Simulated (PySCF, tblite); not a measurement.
**C4H11ClSeSi2: geometry, infrared bands and NMR shifts**

What infrared bands and NMR shifts should C4H11ClSeSi2 (`[SiH3]C[Si@H](Cl)[Se]C1CC1`) show?

The runs use tblite 0.8.0 and PySCF 2.14.0, with density-fitted response routines of our own; the level of theory stands in each step. All values are computed, except where a source is named. Atoms count from 0, in the outputs and in this text.

### Step 1. The molecule as given

19 atoms, charge 0, multiplicity 1; geometry from: force field or distance geometry start.

Bonds of the start (Å): Si0–C1 1.84, C1–Si2 1.87, Si2–Cl3 2.07, Si2–Se4 2.28, Se4–C5 1.96, C5–C6 1.52, C6–C7 1.50, C7–C5 1.52, Si0–H8 1.47, Si0–H9 1.47, Si0–H10 1.49, C1–H11 1.11, C1–H12 1.10, Si2–H13 1.47, C5–H14 1.10, C6–H15 1.12, C6–H16 1.09, C7–H17 1.10, C7–H18 1.10.

### Step 2. Optimising the geometry with GFN2-xTB

The job: settings as JSON, then the geometry in Å.

```
{"job": {"kind": "relax", "xc": "GFN2-xTB", "basis": "xTB"}, "charge": 0, "multiplicity": 1}
Si    -3.350400     0.635200    -0.028600
C     -1.834500    -0.106100    -0.750900
Si    -1.106900    -1.501300     0.253200
Cl    -2.343900    -2.148100     1.785300
Se     0.840800    -0.743100     1.152300
C      1.879800     0.086000    -0.287300
C      2.846900     1.186200     0.131700
C      3.369900    -0.183000    -0.202500
H     -3.141000     2.090700     0.066100
H     -3.711000     0.142000     1.305300
H     -4.462600     0.433600    -0.996200
H     -2.072400    -0.521400    -1.751600
H     -1.059000     0.672600    -0.836400
H     -0.763600    -2.579100    -0.682700
H      1.405000     0.173400    -1.278800
H      2.713700     1.482900     1.199700
H      3.097900     1.995200    -0.559800
H      3.933300    -0.263700    -1.146100
H      3.748100    -0.842400     0.595000
```

Command:

```sh
> OMP_NUM_THREADS=1 python probes_run.py task.json out
```

This one command runs all jobs of the session in turn.

Log:

```text
step      E/eV     max force
  0    -690.35228    2.217
  1    -690.49907    0.772
  2    -690.55591    0.508
  3    -690.58545    0.465
  4    -690.61846    0.484
  5    -690.65051    0.455
  6    -690.67316    0.399
  7    -690.68672    0.299
  8    -690.69765    0.257
  9    -690.70828    0.223
 10    -690.71701    0.187
 11    -690.72266    0.185
 12    -690.72623    0.148
 13    -690.72952    0.136
 14    -690.73367    0.173
 15    -690.73820    0.187
 16    -690.74190    0.173
 17    -690.74445    0.103
 18    -690.74645    0.092
 19    -690.74839    0.094
 20    -690.75040    0.127
 21    -690.75245    0.112
 22    -690.75457    0.133
 23    -690.75671    0.109
 24    -690.75858    0.098
 25    -690.75997    0.086
 26    -690.76099    0.085
 27    -690.76190    0.073
 28    -690.76289    0.076
 29    -690.76398    0.103
 30    -690.76503    0.096
 31    -690.76596    0.085
 32    -690.76682    0.065
 33    -690.76765    0.067
 34    -690.76848    0.078
 35    -690.76934    0.080
 36    -690.77018    0.074
 37    -690.77096    0.079
 38    -690.77164    0.067
 39    -690.77223    0.066
 40    -690.77281    0.059
 41    -690.77353    0.079
 42    -690.77442    0.082
 43    -690.77538    0.085
 44    -690.77622    0.090
 45    -690.77692    0.059
 46    -690.77753    0.060
 47    -690.77810    0.061
 48    -690.77867    0.080
 49    -690.77928    0.082
 50    -690.77998    0.057
 51    -690.78084    0.091
 52    -690.78179    0.100
 53    -690.78272    0.083
 54    -690.78358    0.061
 55    -690.78436    0.057
 56    -690.78497    0.053
 57    -690.78541    0.049
 58    -690.78577    0.049
 59    -690.78618    0.053
 60    -690.78665    0.062
 61    -690.78709    0.052
 62    -690.78738    0.038
 63    -690.78757    0.046
 64    -690.78774    0.047
 65    -690.78802    0.046
 66    -690.78833    0.049
 67    -690.78873    0.056
 68    -690.78920    0.068
 69    -690.78978    0.078
 70    -690.79052    0.085
 71    -690.79155    0.092
 72    -690.79300    0.105
 73    -690.79482    0.116
 74    -690.79665    0.114
 75    -690.79823    0.101
 76    -690.79983    0.102
 77    -690.80191    0.136
 78    -690.80392    0.205
 79    -690.80286    0.241
 80    -690.80840    0.146
 81    -690.81024    0.092
 82    -690.81369    0.114
 83    -690.81513    0.115
 84    -690.82077    0.112
 85    -690.82242    0.086
 86    -690.82412    0.090
 87    -690.82540    0.085
 88    -690.82654    0.093
 89    -690.82802    0.106
 90    -690.82974    0.121
 91    -690.83195    0.093
 92    -690.83278    0.067
 93    -690.83363    0.055
 94    -690.83419    0.058
 95    -690.83499    0.086
 96    -690.83598    0.086
 97    -690.83724    0.115
 98    -690.83839    0.075
 99    -690.83963    0.072
100    -690.84058    0.076
101    -690.84181    0.086
102    -690.84287    0.071
103    -690.84360    0.080
104    -690.84401    0.081
105    -690.84458    0.062
106    -690.84517    0.056
107    -690.84595    0.073
108    -690.84663    0.070
109    -690.84715    0.052
110    -690.84751    0.041
111    -690.84786    0.045
112    -690.84827    0.048
113    -690.84871    0.040
114    -690.84909    0.033
115    -690.84938    0.044
116    -690.84963    0.053
117    -690.84991    0.049
118    -690.85040    0.037
119    -690.85081    0.042
120    -690.85139    0.042
121    -690.85199    0.053
122    -690.85257    0.054
123    -690.85320    0.065
124    -690.85374    0.081
125    -690.85491    0.115
126    -690.85621    0.106
127    -690.85834    0.086
128    -690.85946    0.086
129    -690.86157    0.126
130    -690.86358    0.141
131    -690.86561    0.177
132    -690.86751    0.152
133    -690.87005    0.110
134    -690.87265    0.148
135    -690.87412    0.111
136    -690.87632    0.072
137    -690.87812    0.080
138    -690.87891    0.079
139    -690.87959    0.057
140    -690.88032    0.060
141    -690.88155    0.074
142    -690.88238    0.069
143    -690.88321    0.056
144    -690.88385    0.066
145    -690.88460    0.065
146    -690.88529    0.052
147    -690.88580    0.042
148    -690.88608    0.043
149    -690.88633    0.040
150    -690.88663    0.041
151    -690.88704    0.041
152    -690.88733    0.025
153    -690.88751    0.020
154    -690.88761    0.018
155    -690.88768    0.016
156    -690.88775    0.014
157    -690.88784    0.015
158    -690.88793    0.018
159    -690.88806    0.024
160    -690.88821    0.028
161    -690.88838    0.031
162    -690.88858    0.038
163    -690.88885    0.043
164    -690.88924    0.057
165    -690.88979    0.062
166    -690.89054    0.075
167    -690.89158    0.079
168    -690.89291    0.086
169    -690.89441    0.114
170    -690.89580    0.128
171    -690.89771    0.099
172    -690.89964    0.105
173    -690.90098    0.104
174    -690.90321    0.102
175    -690.90236    0.186
176    -690.90553    0.075
177    -690.90653    0.063
178    -690.90864    0.089
179    -690.90965    0.077
180    -690.91150    0.091
181    -690.91246    0.088
182    -690.91331    0.062
183    -690.91409    0.063
184    -690.91469    0.074
185    -690.91485    0.139
186    -690.91633    0.062
187    -690.91713    0.047
188    -690.91840    0.096
189    -690.91901    0.081
190    -690.91990    0.056
191    -690.92081    0.055
192    -690.92122    0.060
193    -690.92145    0.068
194    -690.92172    0.034
195    -690.92186    0.028
196    -690.92198    0.024
197    -690.92210    0.025
198    -690.92220    0.017
199    -690.92225    0.019
200    -690.92228    0.019
201    -690.92232    0.018
202    -690.92239    0.021
203    -690.92248    0.027
204    -690.92262    0.030
205    -690.92276    0.028
206    -690.92289    0.025
207    -690.92302    0.029
208    -690.92317    0.030
209    -690.92337    0.030
210    -690.92362    0.037
211    -690.92392    0.039
212    -690.92427    0.056
213    -690.92297    0.146
214    -690.92486    0.054
215    -690.92518    0.044
216    -690.92587    0.067
217    -690.92633    0.047
218    -690.92658    0.050
219    -690.92735    0.063
220    -690.92787    0.054
221    -690.92825    0.048
222    -690.92929    0.091
223    -690.92979    0.068
224    -690.93031    0.056
225    -690.93142    0.120
226    -690.93222    0.102
227    -690.93279    0.082
228    -690.93327    0.060
229    -690.93368    0.049
230    -690.93425    0.042
231    -690.93465    0.043
232    -690.93512    0.038
233    -690.93550    0.044
234    -690.93580    0.043
235    -690.93632    0.052
236    -690.93669    0.051
237    -690.93683    0.034
238    -690.93708    0.034
239    -690.93720    0.021
240    -690.93732    0.016
241    -690.93743    0.018
242    -690.93747    0.017
243    -690.93752    0.013
244    -690.93755    0.011
245    -690.93759    0.010
246    -690.93762    0.009
```

The steps of the relaxation: (not every step is listed)

```csv
step,energy from step 0 (eV),largest force (eV/Å)
0,0.0000,2.2167
1,-0.1468,0.7719
2,-0.2036,0.5079
3,-0.2332,0.4650
4,-0.2662,0.4836
5,-0.2982,0.4551
6,-0.3209,0.3987
7,-0.3344,0.2995
8,-0.3454,0.2569
31,-0.4137,0.0852
54,-0.4313,0.0612
77,-0.4496,0.1359
100,-0.4883,0.0758
123,-0.5009,0.0648
146,-0.5330,0.0522
169,-0.5421,0.1138
192,-0.5689,0.0603
215,-0.5729,0.0440
238,-0.5848,0.0344
241,-0.5851,0.0184
242,-0.5852,0.0166
243,-0.5852,0.0126
244,-0.5853,0.0113
245,-0.5853,0.0102
246,-0.5853,0.0095
```

Distances of close pairs at the start and the end, largest changes first:

| bond | before (Å) | after (Å) | change (Å) |
| --- | --- | --- | --- |
| Si0–C1 | 1.836 | 1.911 | +0.076 |
| Si2–Cl3 | 2.073 | 2.017 | -0.056 |
| C6–H15 | 1.116 | 1.080 | -0.036 |
| C1–Si2 | 1.867 | 1.899 | +0.033 |
| C5–C6 | 1.524 | 1.495 | -0.028 |
| Si0–H10 | 1.488 | 1.461 | -0.027 |
| C7–H18 | 1.102 | 1.080 | -0.022 |
| C7–H17 | 1.102 | 1.080 | -0.022 |

The next job starts from the end point, and lists it.

### Step 3. Infrared spectrum with GFN2-xTB

The job: settings as JSON, then the geometry in Å.

```
{"job": {"kind": "ir", "xc": "GFN2-xTB", "basis": "xTB"}, "charge": 0, "multiplicity": 1}
Si    -2.933016     0.789252    -0.216541
C     -1.679450    -0.453425    -0.950072
Si    -0.766089    -1.559287     0.295237
Cl    -2.062808    -2.579348     1.455006
Se     0.547873    -0.329356     1.707452
C      1.498677     0.675203     0.332008
C      2.978951     0.854907     0.443494
C      2.411933    -0.039518    -0.612380
H     -3.433265     1.606283    -1.326541
H     -2.257204     1.648115     0.756615
H     -4.034485     0.057691     0.405260
H     -2.199666    -1.095038    -1.660396
H     -0.936791     0.096250    -1.527940
H      0.082265    -2.539908    -0.389800
H      0.907483     1.502030    -0.041980
H      3.483500     0.387545     1.276303
H      3.402201     1.805241     0.153565
H      2.436594     0.286924    -1.641696
H      2.543495    -1.104309    -0.489918
```

Log:

```text
mode    cm-1     km/mol
  1      11.8      0.18
  2      34.4      0.11
  3      50.2      0.04
  4      76.4      0.35
  5      93.0      2.13
  6     101.0      1.64
  7     124.5      0.99
  8     155.8      1.29
  9     252.0      2.73
 10     255.4      7.56
 11     284.8      3.33
 12     353.5     23.64
 13     484.4     76.79
 14     495.8      6.68
 15     514.1      8.31
 16     525.8     20.37
 17     593.6     65.82
 18     620.6    141.26
 19     700.9    223.80
 20     707.7    292.57
 21     776.3    225.22
 22     784.3    250.75
 23     789.5    408.33
 24     797.5      0.23
 25     811.8     20.05
 26     830.8      5.78
 27     971.4      4.34
 28     973.3      3.04
 29    1011.2      9.41
 30    1023.1      1.72
 31    1064.9      4.38
 32    1071.3      1.54
 33    1083.8      0.93
 34    1129.2     76.39
 35    1147.7      0.21
 36    1200.7     49.42
 37    1314.6      3.88
 38    1429.5      1.59
 39    1447.3      0.75
 40    1472.0      4.49
 41    2194.5    214.08
 42    2243.9    392.66
 43    2266.8    206.85
 44    2286.7    228.67
 45    2980.3     38.74
 46    2989.5      5.73
 47    3017.1     16.54
 48    3079.1     11.29
 49    3081.4     14.97
 50    3085.3      2.00
 51    3101.9     43.29
```

Which atoms move in the most intense modes:

```
cm⁻¹  km/mol                                  atoms
 701   223.8  C1 30 %, H12 21 %, H10 16 %, H13 11 %
 708   292.6   C1 30 %, H13 20 %, H9 16 %, H11 15 %
 776   225.2                      H10 52 %, H9 38 %
 784   250.8             H8 50 %, H10 22 %, H9 16 %
 790   408.3             H8 29 %, H9 29 %, Si0 16 %
2194   214.1                               H13 97 %
2244   392.7                                H8 96 %
2287   228.7                               H10 97 %
```

### Step 4. NMR shieldings: PBE0/pcSseg-1

The job, as its differences from that of step 3:

```diff
@@ -1,2 +1,2 @@
-{"job": {"kind": "ir", "xc": "GFN2-xTB", "basis": "xTB"}, "charge": 0, "multiplicity": 1}
+{"job": {"kind": "nmr", "xc": "PBE0", "basis": "pcSseg-1"}, "charge": 0, "multiplicity": 1}
 Si    -2.933016     0.789252    -0.216541
```

With the program's defaults for keys left out, this is: GIAO PBE0/pcSseg-1 NMR shielding, non-relativistic, gas phase.

Log:

```text
coarse grid: 74384 points
cycle   1  E = -3598.5874130814  dE = -2.450e-01  |g| = 7.750e-01  |ddm| = 4.127e+00
cycle   2  E = -3598.5810402366  dE =  6.373e-03  |g| = 5.916e-01  |ddm| = 8.757e-01
cycle   3  E = -3598.6406751436  dE = -5.963e-02  |g| = 1.502e-01  |ddm| = 6.045e-01
cycle   4  E = -3598.6464392997  dE = -5.764e-03  |g| = 3.252e-02  |ddm| = 1.847e-01
cycle   5  E = -3598.6466852976  dE = -2.460e-04  |g| = 1.194e-02  |ddm| = 4.459e-02
cycle   6  E = -3598.6467197104  dE = -3.441e-05  |g| = 1.799e-03  |ddm| = 1.256e-02
cycle   7  E = -3598.6467203933  dE = -6.829e-07  |g| = 5.935e-04  |ddm| = 2.229e-03
final grid: 152600 points
cycle   8  E = -3598.6466801354  dE = -9.570e-08  |g| = 6.901e-04  |ddm| = 2.945e-03
cycle   9  E = -3598.6466800421  dE =  9.329e-08  |g| = 9.141e-04  |ddm| = 1.593e-03
cycle  10  E = -3598.6466802551  dE = -2.129e-07  |g| = 8.647e-05  |ddm| = 9.194e-04
cycle  11  E = -3598.6466802569  dE = -1.868e-09  |g| = 1.370e-05  |ddm| = 1.005e-04
cycle  12  E = -3598.6466802570  dE = -4.729e-11  |g| = 4.714e-06  |ddm| = 1.938e-05
converged SCF energy = -3598.6466802570

GIAO shielding tensors (ppm)
atom      isotropic    diamagn.    paramagn.     s11        s22        s33       span
  0 Si     430.346     879.466    -449.120    413.430    415.384    462.224     48.794
  1 C      186.836     260.373     -73.537    178.099    185.359    197.049     18.950
  2 Si     327.726     878.396    -550.670    289.348    341.353    352.477     63.129
  3 Cl     959.794    1148.354    -188.560    915.445    967.535    996.402     80.958
  4 Se    1787.041    3001.739   -1214.697   1352.086   1613.965   2395.073   1042.987
  5 C      174.156     246.015     -71.859    142.233    158.764    221.471     79.238
  6 C      178.303     257.694     -79.391    142.094    178.100    214.715     72.621
  7 C      177.368     251.766     -74.397    137.499    178.656    215.950     78.451
  8 H       27.768      28.403      -0.635     24.028     25.090     34.186     10.158
  9 H       27.391      29.257      -1.866     22.595     28.400     31.178      8.583
 10 H       27.608      28.554      -0.946     23.252     26.762     32.810      9.558
 11 H       31.346      30.491       0.855     26.347     28.192     39.501     13.155
 12 H       31.344      36.143      -4.800     25.727     30.719     37.585     11.858
 13 H       25.370      29.528      -4.158     21.176     24.314     30.620      9.444
 14 H       29.981      32.929      -2.949     21.120     29.103     39.719     18.599
 15 H       31.072      31.874      -0.802     24.136     29.490     39.590     15.454
 16 H       30.861      30.743       0.118     24.449     26.237     41.896     17.447
 17 H       30.933      31.292      -0.358     25.408     26.099     41.292     15.884
 18 H       31.113      31.527      -0.414     25.308     29.646     38.384     13.076
```

Run time: 2.1 min. Hardware: 1 thread of Arm Neoverse N1, shared host; peak memory 1.1 GiB.

Shifts follow as δ = σ(reference) − σ, with reference shieldings (ppm) from runs at the same level and on the same kind of geometry: 1H TMS 31.72, 13C TMS 186.9, 29Si TMS 349.2, 77Se Me2Se 1758, 35Cl HCl 950. The references are single molecules in the gas phase. Atoms listed in one row are averaged.

| atoms | environment | σ (ppm) | δ (ppm) |
| --- | --- | --- | --- |
| C5 | three-membered-ring carbon | 174.2 | 12.8 |
| C7 | three-membered-ring carbon | 177.4 | 9.6 |
| C6 | three-membered-ring carbon | 178.3 | 8.6 |
| C1 | sp3 CH2 bonded to 2 Si | 186.8 | 0.1 |
| H13 | hydrogen on a silicon bonded to C, Cl, Se | 25.37 | 6.35 |
| H8, H9, H10 | hydrogen on a silicon bonded to C | 27.59 | 4.13 |
| H14 | hydrogen on a three-membered-ring carbon | 29.98 | 1.74 |
| H16 | hydrogen on a three-membered-ring carbon | 30.86 | 0.86 |
| H17 | hydrogen on a three-membered-ring carbon | 30.93 | 0.78 |
| H15 | hydrogen on a three-membered-ring carbon | 31.07 | 0.65 |
| H18 | hydrogen on a three-membered-ring carbon | 31.11 | 0.60 |
| H12 | hydrogen on an sp3 CH2 bonded to 2 Si | 31.34 | 0.37 |
| H11 | hydrogen on an sp3 CH2 bonded to 2 Si | 31.35 | 0.37 |
| Si2 | silicon bonded to C, Cl, Se, H | 327.7 | 21.4 |
| Si0 | silicon bonded to C, 3 H | 430.3 | -81.2 |
| Cl3 | chlorine bonded to Si | 960 | -10 |
| Se4 | selenium bonded to C, Si | 1787 | -29 |

Charges from the same density, by scheme (e):

| atoms | Mulliken | IAO | Hirshfeld | ESP fit |
| --- | --- | --- | --- | --- |
| Si0 | 0.49 | 0.60 | 0.30 | 0.49 |
| C1 | -0.86 | -0.83 | -0.25 | -0.54 |
| Si2 | 0.83 | 0.81 | 0.31 | 0.28 |
| Cl3 | -0.31 | -0.30 | -0.11 | -0.12 |
| Se4 | -0.27 | -0.10 | -0.04 | -0.18 |
| C5 | -0.38 | -0.26 | -0.06 | -0.01 |
| C6 | -0.16 | -0.28 | -0.09 | -0.36 |
| C7 | -0.18 | -0.29 | -0.09 | -0.26 |

Mayer bond orders: Si0–C1 0.90, C1–Si2 0.92, Si2–Cl3 0.99, Si2–Se4 0.95, Se4–C5 1.01, C5–C6 0.94, C6–C7 0.98, C7–C5 0.91.

Ring of atoms C5, C6, C7: NICS(0) -43.9, NICS(1) -8.6, NICS(1)zz -22.1 ppm (means of both faces).

In rings of three or four atoms NICS is ruled by the nearby σ bonds, so it says little on aromaticity.

The fields below are evaluated on a grid from the run's orbitals.

Frontier orbitals at PBE0/pcSseg-1, with the share of their density that lies nearest to each atom:

```
orbital  energy (eV)                      lies on
   HOMO        -6.69                     Se4 77 %
   LUMO        -0.19  Se4 30 %; Si2 16 %; C5 15 %
```

ELF in a plane through or near 6 of the atoms.

Ten even steps from '0' (0.00) to '9' (1.00):
```
0000000000000000000000000000
0000000000000000000000000000
0000000000000000023210000000
0000000000000100046641000000
0000000000001552157763000000
0000000000001573367763000000
0000000000001423255431000000
0000000021012418722000000000
0000011111112441373001341000
0000046644664123566448996000
0000045256145100268349997100
0000168456278300141745984000
0000699942799800141532310000
0000699920599700265367400000
0000189700187200133377500000
0000000000000000000134200000
0000000000000000000000000000
0000000000000000000000000000
0000000000000000000000000000
0000000000000000000000000000
```
The map spans 13.1 Å across and 10.4 Å up, centred on the molecule. Atoms in the plane (x, y in Å): Si0 (2.8, -1.0), Si2 (0.9, 1.5), C5 (-1.6, -0.5), C6 (-3.1, -0.5), H14 (-1.0, -1.4), H16 (-3.6, -1.5).

log10 of the density (e/Å³) in the same plane.

Ten even steps from '0' (-4.0) to '9' (1.6):
```
0000000000000000011100000000
0000000000000111222221000000
0000000000011222333332100000
0000000000122334455543200000
0000000011233455566554210000
0000001222334566666654310000
0000012333445567766543210000
0000233445455579965443221000
0002345555555566665544432100
0012356666666555666555543210
0012456777776545566666653210
0012467777776544566986653210
0012467766676533456876543200
0012356544555433455665532100
0001244433344322345555432100
0000122211222111233443321000
0000000000000000122222210000
0000000000000000001111000000
0000000000000000000000000000
0000000000000000000000000000
```
The map spans 13.1 Å across and 10.4 Å up, centred on the molecule. Atoms in the plane (x, y in Å): Si0 (2.8, -1.0), Si2 (0.9, 1.5), C5 (-1.6, -0.5), C6 (-3.1, -0.5), H14 (-1.0, -1.4), H16 (-3.6, -1.5).

On the surface of density 0.002 e/bohr³ the electrostatic potential runs from -0.80 V near Se4 to 1.08 V near H12.

### Step 5. Outcome

```
                                                              quantity                                                     value
                             strongest single infrared mode (GFN2-xTB)                                      790 cm⁻¹, 408 km/mol
                                          zero-point energy (GFN2-xTB)                                             82.8 kcal/mol
                                13C shifts against TMS (PBE0/pcSseg-1)                                   12.8, 9.6, 8.6, 0.1 ppm
1H shifts against TMS (PBE0/pcSseg-1, means over atoms taken as alike)  6.35, 4.13, 1.74, 0.86, 0.78, 0.65, 0.60, 0.37, 0.37 ppm
                               29Si shifts against TMS (PBE0/pcSseg-1)                                           21.4, -81.2 ppm
                               35Cl shifts against HCl (PBE0/pcSseg-1)                                                   -10 ppm
                             77Se shifts against Me2Se (PBE0/pcSseg-1)                                                   -29 ppm
                                 surface potential, least and greatest                                        -0.80 V and 1.08 V
```

What this shows: The optimisation took 246 steps and gained 0.585 eV; among the close pairs (by a distance rule), Si0–C1 changed most, from 1.836 to 1.911 Å. All 51 modes are real, so the xTB geometry is a minimum. The strongest single mode, at 790 cm⁻¹, is carried by H8, H9, Si0. GFN2-xTB is a fitted tight-binding method: band positions and strengths are rough. Its intensities can rank the bands wrongly. At PBE0/pcSseg-1: The largest span, 1043 ppm, is at Se4, where the paramagnetic term is -1215 ppm. Spin-orbit coupling is left out, which matters for shieldings and couplings at and beside the heavy atoms.
